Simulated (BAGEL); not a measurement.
# Be4O4 ((BeO)4 cube): levels of theory compared

Aim: a comparison of 4 runs (UHF/STO-3G, ROHF/def2-SVP, ROHF/6-31G*, UHF/6-31G*) of Be4O4 ((BeO)4 cube). 

The results are computed with BAGEL 1.2.2.

### Step 1. The system as given

Be4O4 has 8 atoms, charge 0, and is taken as a triplet. The shape comes from GFN2-xTB, which is rough for such elements, and wasn't checked as a minimum. That shape belongs to the parent species and isn't relaxed for this state.

Bond lengths: Be1–O2 1.608 Å, O2–Be3 1.608 Å, Be1–O4 1.607 Å, Be3–O4 1.606 Å, O4–Be5 1.608 Å, Be1–O6 1.607 Å, Be5–O6 1.607 Å, O2–Be7 1.607 Å, O6–Be7 1.607 Å, Be3–O8 1.608 Å, Be5–O8 1.607 Å, Be7–O8 1.607 Å. Some angles: Be1–O2–Be3 78.6°, Be1–O2–Be7 78.6°, Be3–O2–Be7 78.6°, O2–Be1–O4 100.3°, O2–Be1–O6 100.3°, O4–Be1–O6 100.3°, O2–Be3–O4 100.3°, O2–Be3–O8 100.3°, O4–Be3–O8 100.4°, Be1–O4–Be3 78.7°.

### Step 2. The energy at UHF/STO-3G (density fitting with qzvpp-jkfit) (run 1)

Input file input.json:

```json
{ "bagel" : [

{
  "title" : "molecule",
  "basis" : "sto-3g",
  "df_basis" : "qzvpp-jkfit",
  "angstrom" : true,
  "geometry" : [
    { "atom" : "Be", "xyz" : [   -0.141170,   -0.897850,    0.854150 ] },
    { "atom" : "O", "xyz" : [    1.343440,   -0.623980,    0.301510 ] },
    { "atom" : "Be", "xyz" : [    0.774400,    0.873470,    0.438920 ] },
    { "atom" : "O", "xyz" : [   -0.574500,    0.594270,    1.265430 ] },
    { "atom" : "Be", "xyz" : [   -1.108260,    0.514820,   -0.249350 ] },
    { "atom" : "O", "xyz" : [   -0.939150,   -1.058380,   -0.531820 ] },
    { "atom" : "Be", "xyz" : [    0.474500,   -0.490100,   -1.043180 ] },
    { "atom" : "O", "xyz" : [    0.170730,    1.087750,   -1.035650 ] }
  ]
},
{ "title" : "uhf", "charge" : 0, "nopen" : 2 },
{ "title" : "print", "file" : "orbitals.molden", "orbitals" : true }

]}
```

Started as:

```sh
BAGEL_NUM_THREADS=1 BAGEL input.json > input.out
```

What it wrote:

```text
* using 1 threads per process

  ===============================================================
  ===============================================================

  *** Geometry ***

  { "atom" : "Be", "xyz" : [     -0.266773,     -1.696691,      1.614110 ] },
  { "atom" : "O", "xyz" : [      2.538734,     -1.179151,      0.569771 ] },
  { "atom" : "Be", "xyz" : [      1.463404,      1.650619,      0.829439 ] },
[... 4 lines of this table left out ...]
  { "atom" : "O", "xyz" : [      0.322633,      2.055550,     -1.957095 ] },

  Number of auxiliary basis functions:      512

  Since a DF basis is specified, we compute 2- and 3-index integrals:
    o Being stored without compression. Storage requirement is 0.007 GB

  Number of basis functions:       40
  Number of electrons      :       48

    * METHOD: MOLECULE                             0.18

  *** Open-shell HF ***

  === Nuclear Repulsion ===
   258.2532544775

      * DIIS with orbital gradients will be used.

  === UHF iteration (sto-3g) ===
      0       -353.26860972          0.03455039           0.06
      1       -353.42485758          0.01844175           0.06
      2       -353.45523617          0.01065655           0.05
[... 39 lines of this table left out ...]
     42       -353.48530894          0.00000001           0.05
    * SCF iteration converged.

    * S^2 (UHF) is 2.0357

    * Permanent dipole moment:
           (   -0.837997,     0.388800,    -0.182215) a.u.

    * METHOD: UHF                                  2.42

    * METHOD: PRINT                                0.00

  ===============================================================
```

Run time: 2.9 s. Hardware: 1 thread of Arm Neoverse V2, shared host.

### Step 3. The energy at ROHF/def2-SVP (density fitting with qzvpp-jkfit) (run 2)

Input file input.json:

```json
{ "bagel" : [

{
  "title" : "molecule",
  "basis" : "svp",
  "df_basis" : "qzvpp-jkfit",
  "angstrom" : "true",
  "geometry" : [
    { "atom" : "Be", "xyz" : [      -0.141170,      -0.897850,       0.854150 ] },
    { "atom" : "O", "xyz" : [       1.343440,      -0.623980,       0.301510 ] },
    { "atom" : "Be", "xyz" : [       0.774400,       0.873470,       0.438920 ] },
    { "atom" : "O", "xyz" : [      -0.574500,       0.594270,       1.265430 ] },
    { "atom" : "Be", "xyz" : [      -1.108260,       0.514820,      -0.249350 ] },
    { "atom" : "O", "xyz" : [      -0.939150,      -1.058380,      -0.531820 ] },
    { "atom" : "Be", "xyz" : [       0.474500,      -0.490100,      -1.043180 ] },
    { "atom" : "O", "xyz" : [       0.170730,       1.087750,      -1.035650 ] }
  ]
},

{
  "title" : "rohf",
  "nopen" : 2
},

{
  "title" : "print",
  "file" : "orbitals.molden",
  "orbitals" : "true"
}

]}
```

Started as:

```sh
BAGEL_NUM_THREADS=1 BAGEL input.json > input.out
```

What it wrote:

```text
* using 1 threads per process

  ===============================================================
  ===============================================================

  *** Geometry ***

  { "atom" : "Be", "xyz" : [     -0.266773,     -1.696691,      1.614110 ] },
  { "atom" : "O", "xyz" : [      2.538734,     -1.179151,      0.569771 ] },
  { "atom" : "Be", "xyz" : [      1.463404,      1.650619,      0.829439 ] },
[... 4 lines of this table left out ...]
  { "atom" : "O", "xyz" : [      0.322633,      2.055550,     -1.957095 ] },

  Number of auxiliary basis functions:      512

  Since a DF basis is specified, we compute 2- and 3-index integrals:
    o Being stored without compression. Storage requirement is 0.035 GB

  Number of basis functions:       92
  Number of electrons      :       48

    * METHOD: MOLECULE                             0.24

  *** Open-shell HF ***

  === Nuclear Repulsion ===
   258.2532544775

      * DIIS with orbital gradients will be used.

  === ROHF iteration (svp) ===
      0       -357.37922757          0.04504353           0.15
      1       -357.64537368          0.03344769           0.15
      2       -357.73063083          0.02247730           0.15
[... 47 lines of this table left out ...]
     50       -357.83210952          0.00000001           0.14
    * SCF iteration converged.

    * S^2 (ROHF) is 2.0000

    * Permanent dipole moment:
           (   -0.432431,     0.199640,    -0.082868) a.u.

    * METHOD: ROHF                                 7.62

    * METHOD: PRINT                                0.02

  ===============================================================
```

It took 8.1 s on 1 thread of Arm Neoverse V2, shared host; peak memory 0.12 GiB.

Run 3 isn't shown in full; the table further down has it.

### Step 4. A single-point energy at UHF/6-31G(d) (density fitting with qzvpp-jkfit, spherical functions) (run 4)

Edit input.json of step 3 so:

```diff
@@ -4,5 +4,5 @@
   "title" : "molecule",
-  "basis" : "svp",
+  "basis" : "6-31gs.json",
   "df_basis" : "qzvpp-jkfit",
-  "angstrom" : "true",
+  "angstrom" : true,
   "geometry" : [
@@ -20,3 +20,3 @@
 {
-  "title" : "rohf",
+  "title" : "uhf",
   "nopen" : 2
@@ -27,3 +27,3 @@
   "file" : "orbitals.molden",
-  "orbitals" : "true"
+  "orbitals" : true
 }
```

The basis set 6-31G* is read from a file made from the Basis Set Exchange's data (not shown).

Started as:

```sh
BAGEL_NUM_THREADS=1 BAGEL input.json > input.out
```

What it wrote:

```text
* using 1 threads per process

  ===============================================================
  ===============================================================

  *** Geometry ***

  { "atom" : "Be", "xyz" : [     -0.266773,     -1.696691,      1.614110 ] },
  { "atom" : "O", "xyz" : [      2.538734,     -1.179151,      0.569771 ] },
  { "atom" : "Be", "xyz" : [      1.463404,      1.650619,      0.829439 ] },
[... 4 lines of this table left out ...]
  { "atom" : "O", "xyz" : [      0.322633,      2.055550,     -1.957095 ] },

  Number of auxiliary basis functions:      512

  Since a DF basis is specified, we compute 2- and 3-index integrals:
    o Being stored without compression. Storage requirement is 0.051 GB

  Number of basis functions:      112
  Number of electrons      :       48

    * METHOD: MOLECULE                             0.30

  *** Open-shell HF ***

  === Nuclear Repulsion ===
   258.2532544775

      * DIIS with orbital gradients will be used.

  === UHF iteration (6-31gs.json) ===
      0       -357.72145706          0.04410239           0.21
      1       -358.01833919          0.03201926           0.22
      2       -358.11529379          0.02133207           0.23
[... 60 lines of this table left out ...]
     63       -358.21095788          0.00000001           0.18
    * SCF iteration converged.

    * S^2 (UHF) is 2.0131

    * Permanent dipole moment:
           (   -0.428792,     0.198203,    -0.078311) a.u.

    * METHOD: UHF                                 12.15

    * METHOD: PRINT                                0.02

  ===============================================================
```

Run time: 13 s. Hardware: 1 thread of Arm Neoverse V2, shared host; peak memory 0.15 GiB.

### Step 5. All runs side by side

| run | level | energy (Eh) | dipole moment (D) | ⟨S²⟩ | wall time |
| --- | --- | --- | --- | --- | --- |
| 1 | UHF/STO-3G (density fitting with qzvpp-jkfit) | -353.485309 | 2.39 | 2.036 | 2.9 s |
| 2 | ROHF/def2-SVP (density fitting with qzvpp-jkfit) | -357.832110 | 1.23 | 2.000 | 8.1 s |
| 3 | ROHF/6-31G* (density fitting with qzvpp-jkfit, spherical functions) | -358.205570 | 1.18 | 2.000 | 11 s |
| 4 | UHF/6-31G* (density fitting with qzvpp-jkfit, spherical functions) | -358.210958 | 1.22 | 2.013 | 13 s |

### Step 6. What came out

| quantity | value |
| --- | --- |
| run 4: total energy | -358.21096 Eh |
| run 4: dipole moment | 1.22 D |
| run 4: ⟨S²⟩ | 2.013 |

In words: The dipole moment (its size) runs from 1.18 D (ROHF/6-31G*) to 2.39 D (UHF/STO-3G). The two ends differ in method and basis. In run 1 the basis is minimal, so the values are rough. All runs together took 35 s, the longest 13 s.
